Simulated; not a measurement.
# SrVO3: a series of runs

Method: DFT PBE+U, scalar-relativistic, plane waves, PAW.

**1. The structure to begin with**

It takes space group Pm-3m (No. 221, cubic). Conventional cell: a = 3.893 Å, b = 3.893 Å, c = 3.893 Å, α = 90.00°, β = 90.00°, γ = 90.00°. Sr (site symmetry m-3m) has 12 O at 2.75 Å as nearest neighbours. V (site symmetry m-3m) is surrounded by 6 O at 1.95 Å. O (site symmetry 4/mmm) has 2 V at 1.95 Å and 4 Sr at 2.75 Å as nearest neighbours.

Structure file:

```
Sr V O
1.0
     0.00000    3.89302    3.89302
     3.89302    0.00000    3.89302
     3.89302    3.89302    0.00000
Sr V O
2 2 6
Direct
  0.25000 0.25000 0.25000
  0.75000 0.75000 0.75000
  0.00000 0.00000 0.00000
  0.50000 0.50000 0.50000
  0.75000 0.25000 0.25000
  0.25000 0.75000 0.25000
  0.25000 0.25000 0.75000
  0.25000 0.75000 0.75000
  0.75000 0.25000 0.75000
  0.75000 0.75000 0.25000
```

**2. Coarse mesh, to find the state of the open shells**

Contents of input.yaml:

```yaml
crystal:
  lattice:
    - [0.0, 3.893016986, 3.893016986]
    - [3.893016986, 0.0, 3.893016986]
    - [3.893016986, 3.893016986, 0.0]
  atoms:
    - { symbol: Sr, position: [0.25, 0.25, 0.25] }
    - { symbol: V, position: [0.0, 0.0, 0.0], spin: 1.0 }
    - { symbol: O, position: [-0.25, 0.25, 0.25] }
    - { symbol: O, position: [0.25, -0.25, 0.25] }
    - { symbol: O, position: [0.25, 0.25, -0.25] }
    - { symbol: Sr, position: [0.75, 0.75, 0.75] }
    - { symbol: V, position: [0.5, 0.5, 0.5], spin: -1.0 }
    - { symbol: O, position: [0.25, 0.75, 0.75] }
    - { symbol: O, position: [0.75, 0.25, 0.75] }
    - { symbol: O, position: [0.75, 0.75, 0.25] }
basis:
  ecutwfc: 420
  ecutrho_ratio: 4
kpoints:
  mp_grid: { grid: [3, 3, 3] }
hamiltonian:
  xc: pbe
  hubbard: { sites: [{ species: V, l: d, u_eff: 3.25 }] }
scf:
  occupations: { method: gaussian, width: 0.05 }
output:
  forces: true
  stress: true
  eigenvalues: true
  populations: true
  hubbard: { sites: [{ species: V, l: d }] }
magnetization:
  spin_polarized: true
```

Run with:

```sh
$ dft run input.yaml --threads 2 --pin off --max-ram 5120MiB --backend cpu --events-out ev --progress --plain --runs-dir out
```

**Question.** How long does this run take on 2 threads of Intel Xeon Platinum 8375C at 2.90GHz (Ice Lake), shared host, and how much memory does it need?

About 3.1 min, with a peak of 0.9 GiB.
